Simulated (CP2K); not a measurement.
**GFN1-xTB run of CH6CuNSe (Cu(NH3)(SeMe))**

What is the vertical ionisation energy of CH6CuNSe (Cu(NH3)(SeMe)) at GFN1-xTB? 

The results are computed with CP2K 2026.2.

2 further runs of the same task are left out: 2 set aside as unsound or not needed.

## Step 1: The molecule

CH6CuNSe: 10 atoms, total charge 0, spin state singlet. SMILES: `C[Se][Cu]<-[NH3]`. Geometry: a GFN2-xTB relaxation, a rough one for these elements and not checked as a minimum. This is one conformer, not always the lowest.

Bond lengths: Cu1–N2 1.938 Å, Cu1–Se6 2.252 Å, Se6–C7 1.964 Å, N2–H3 1.016 Å, N2–H4 1.016 Å, N2–H5 1.017 Å, C7–H8 1.087 Å, C7–H9 1.086 Å, C7–H10 1.086 Å. Some angles: N2–Cu1–Se6 176.5°, Cu1–Se6–C7 101.9°, Cu1–N2–H3 110.1°, Cu1–N2–H4 110.2°, Cu1–N2–H5 108.3°, Se6–C7–H8 109.2°, Se6–C7–H9 107.3°, Se6–C7–H10 109.1°, H3–N2–H4 109.5°, H3–N2–H5 109.4°.

## Step 2: Energy and forces at GFN1-xTB

File molecule.xyz:

```xyz
10

Cu     0.292910    -0.760870     0.433460
N      0.344290    -0.875660     2.367840
H     -0.597440    -0.817650     2.745950
H      0.910080    -0.122290     2.749170
H      0.756090    -1.769110     2.624400
Se     0.282850    -0.755740    -1.818540
C     -0.406930     1.040030    -2.215960
H     -1.400870     1.143480    -1.789190
H     -0.450870     1.136680    -3.296800
H      0.269900     1.781130    -1.800330
```

File qs.inp:

```
&GLOBAL
  PROJECT qs
  RUN_TYPE ENERGY_FORCE
  PRINT_LEVEL MEDIUM
&END GLOBAL

&FORCE_EVAL
  METHOD QS
  &DFT
    CHARGE 0
    MULTIPLICITY 1
    &QS
      METHOD XTB
      EPS_DEFAULT 1.0E-10
      &XTB
        GFN_TYPE TBLITE
        &TBLITE
          METHOD GFN1
        &END TBLITE
        CHECK_ATOMIC_CHARGES F
      &END XTB
    &END QS
    &POISSON
      PERIODIC NONE
      POISSON_SOLVER ANALYTIC
    &END POISSON
    &SCF
      SCF_GUESS ATOMIC
      EPS_SCF 1.0E-07
      MAX_SCF 150
      ADDED_MOS 8
      &DIAGONALIZATION
        ALGORITHM STANDARD
      &END DIAGONALIZATION
      &MIXING
        METHOD DIRECT_P_MIXING
        ALPHA 0.4
      &END MIXING
      &SMEAR ON
        METHOD FERMI_DIRAC
        ELECTRONIC_TEMPERATURE [K] 300
      &END SMEAR
    &END SCF
    &PRINT
      &MOMENTS
        PERIODIC F
        REFERENCE COM
        MAX_MOMENT 1
      &END MOMENTS
      &MO ON
        ENERGIES T
        OCCUPATION_NUMBERS T
        NDIGITS 6
        &EACH
          QS_SCF 0
        &END EACH
        ADD_LAST NUMERIC
      &END MO
      &HIRSHFELD OFF
      &END HIRSHFELD
    &END PRINT
  &END DFT
  &SUBSYS
    &CELL
      ABC [angstrom] 10.3 11.6 14
      PERIODIC NONE
    &END CELL
    &TOPOLOGY
      COORD_FILE_NAME molecule.xyz
      COORD_FILE_FORMAT XYZ
      &CENTER_COORDINATES
      &END CENTER_COORDINATES
    &END TOPOLOGY
  &END SUBSYS
  &PRINT
    &FORCES ON
    &END FORCES
  &END PRINT
&END FORCE_EVAL
```

Command:

```sh
$ OMP_NUM_THREADS=1 cp2k.psmp -i qs.inp > qs.out 2>&1
```

The program printed:

```text
CP2K| version string:                                       CP2K version 2026.2
[...]
 GLOBAL| Method name                                                        CP2K
[...]
 GLOBAL| Run type                                                   ENERGY_FORCE
[...]
                             - Atoms:                                         10
[...]
                             - Spherical basis functions:                     38
[...]
 Number of electrons:                                                         32
[...]
  *** SCF run converged in    11 steps ***
[...]
  Fermi energy:                                                -0.20930559256430
[...]
 TB_DIPOLE| Moment [Debye]          0.37273384      -0.91668853       5.41440665
 TB_DIPOLE| Derivative [a.u.]       0.00000000       0.00000000       0.00000000
[...]
 ENERGY| Total FORCE_EVAL ( QS ) energy [hartree]            -16.423798395420089
 FORCES| Atomic forces [hartree/bohr]
 FORCES|   Atom     x               y               z               |f|
 FORCES|      1 -7.36262754E-04  1.69159619E-03 -3.12938767E-02   3.13482105E-02
 FORCES|      2  6.77561132E-04 -1.75095032E-03  2.07132931E-02   2.07982073E-02
 FORCES|      3  1.00580870E-02 -8.44382814E-04  4.76639948E-04   1.01047158E-02
 FORCES|      4 -5.85605819E-03 -8.13510543E-03  3.86254186E-04   1.00310792E-02
 FORCES|      5 -4.09571990E-03  8.84289131E-03  1.95087803E-03   9.93869073E-03
 FORCES|      6  1.46257110E-03 -3.85850712E-03  6.58763590E-03   7.77329648E-03
 FORCES|      7  9.32858996E-04 -2.64402152E-03  4.44227610E-03   5.25308411E-03
 FORCES|      8  6.58323473E-04  4.08476279E-03 -2.40216339E-03   4.78425185E-03
 FORCES|      9  5.43737448E-05 -1.61189963E-04  1.44543714E-03   1.45541308E-03
 FORCES|     10 -3.15573461E-03  2.77490687E-03 -2.30637427E-03   4.79355102E-03
 FORCES| Sum     1.95156391E-16 -1.67834496E-16  7.28583860E-17
 FORCES| Total atomic force                                       2.67512204E-16
[...]
```

It took 0.88 s on 1 thread of Intel Xeon 6975P-C (Granite Rapids), shared host; peak memory 0.19 GiB.

## Step 3: The doublet cation at the same level

molecule.xyz is that of step 2.

File job.inp:

```
&GLOBAL
 PROJECT_NAME job
 RUN_TYPE ENERGY_FORCE
 PRINT_LEVEL MEDIUM
&END

&FORCE_EVAL
 METHOD Quickstep
 &DFT
  CHARGE 1
  MULTIPLICITY 2
  SPIN_POLARIZED T
  &QS
   METHOD XTB
   EPS_DEFAULT 1.0E-10
   &XTB
    GFN_TYPE TBLITE
    &TBLITE
     METHOD GFN1
    &END
    CHECK_ATOMIC_CHARGES F
   &END
  &END
  &POISSON
   PERIODIC NONE
   POISSON_SOLVER ANALYTIC
  &END
  &SCF
   SCF_GUESS ATOMIC
   EPS_SCF 1.0E-07
   MAX_SCF 150
   ADDED_MOS 2
   &DIAGONALIZATION
    ALGORITHM STANDARD
   &END
   &MIXING
    METHOD DIRECT_P_MIXING
    ALPHA 0.4
   &END
   &SMEAR ON
    METHOD FERMI_DIRAC
    ELECTRONIC_TEMPERATURE [K] 300
   &END
  &END
  &PRINT
   &MOMENTS
    PERIODIC F
    REFERENCE COM
    MAX_MOMENT 1
   &END
   &MO ON
    ENERGIES T
    OCCUPATION_NUMBERS T
    NDIGITS 6
    &EACH
     QS_SCF 0
    &END
    ADD_LAST NUMERIC
   &END
   &HIRSHFELD OFF
   &END
  &END
 &END
 &SUBSYS
  &CELL
   ABC 10.3 11.6 14
   PERIODIC NONE
  &END
  &TOPOLOGY
   COORD_FILE_NAME molecule.xyz
   COORD_FILE_FORMAT XYZ
   &CENTER_COORDINATES
   &END
  &END
 &END
 &PRINT
  &FORCES ON
  &END
 &END
&END
```

Command:

```sh
$ OMP_NUM_THREADS=1 cp2k.psmp -i job.inp > job.out 2>&1
```

The program printed:

```text
CP2K| version string:                                       CP2K version 2026.2
[...]
 GLOBAL| Method name                                                        CP2K
[...]
 GLOBAL| Run type                                                   ENERGY_FORCE
[...]
                             - Atoms:                                         10
[...]
                             - Spherical basis functions:                     38
[...]
 Number of electrons:                                                         16
[...]
  *** SCF run converged in    15 steps ***
[...]
  Fermi energy:                                                -0.55933755905369
[...]
 TB_DIPOLE| Moment [Debye]         -0.16476676       0.48775160       5.78646872
 TB_DIPOLE| Derivative [a.u.]       0.00000000       0.00000000       0.00000000
[...]
 ENERGY| Total FORCE_EVAL ( QS ) energy [hartree]            -15.983714878843594
 FORCES| Atomic forces [hartree/bohr]
 FORCES|   Atom     x               y               z               |f|
 FORCES|      1 -3.96526919E-04  7.74169289E-04 -2.26218116E-02   2.26385276E-02
 FORCES|      2  3.16193738E-04 -6.91297559E-04  4.04779950E-03   4.11856183E-03
 FORCES|      3  8.43230511E-03 -9.37870826E-04  4.28381854E-03   9.50444488E-03
 FORCES|      4 -4.77821021E-03 -6.98515656E-03  4.22889205E-03   9.46082623E-03
 FORCES|      5 -3.26724442E-03  6.98877474E-03  5.78044554E-03   9.64009383E-03
 FORCES|      6 -1.70745555E-03  4.44594640E-03  4.14561794E-03   6.31411054E-03
 FORCES|      7  2.43896506E-03 -6.75687971E-03 -3.91700556E-04   7.19426183E-03
 FORCES|      8  1.80738967E-03  2.23514151E-03 -7.75905594E-04   2.97733849E-03
 FORCES|      9 -1.07246147E-04  2.95553198E-04  1.98008712E-03   2.00489362E-03
 FORCES|     10 -2.73817034E-03  6.31619520E-04 -6.77242891E-04   2.89053247E-03
 FORCES| Sum    -2.38524478E-17  4.96564595E-17  6.77626358E-17
 FORCES| Total atomic force                                       8.73297088E-17
[...]
```

Wall time 0.92 s (1 thread of Intel Xeon 6975P-C (Granite Rapids), shared host); peak memory 0.19 GiB.

## Step 4: Summary of results

At GFN1-xTB:

| quantity | value |
| --- | --- |
| singlet CH6CuNSe: total energy | -16.42380 Eh |
| singlet CH6CuNSe: dipole moment (from atomic charges alone) | 5.50 D |
| singlet CH6CuNSe: HOMO energy | -8.68 eV |
| singlet CH6CuNSe: LUMO energy | -4.82 eV |
| singlet CH6CuNSe: HOMO–LUMO gap | 3.86 eV |
| singlet CH6CuNSe: largest force on an atom | 1.612 eV/Å |
| doublet cation: total energy | -15.98371 Eh |
| doublet cation: HOMO energy (highest over α and β) | -15.30 eV |
| doublet cation: LUMO energy (lowest over α and β) | -15.15 eV |
| doublet cation: largest force on an atom | 1.164 eV/Å |
| vertical ionisation energy (to the doublet cation) | 11.975 eV |

**Reading.** Removing an electron at fixed nuclei costs 11.98 eV (276 kcal/mol). The largest force (singlet CH6CuNSe) is 1.61 eV/Å: the shape isn't a stationary point for this species at this level. No empirical shift is applied, and without it xTB methods put this difference several eV too high. The dipole (singlet CH6CuNSe) comes from point charges on the atoms alone, without atomic dipoles, so it is partial.
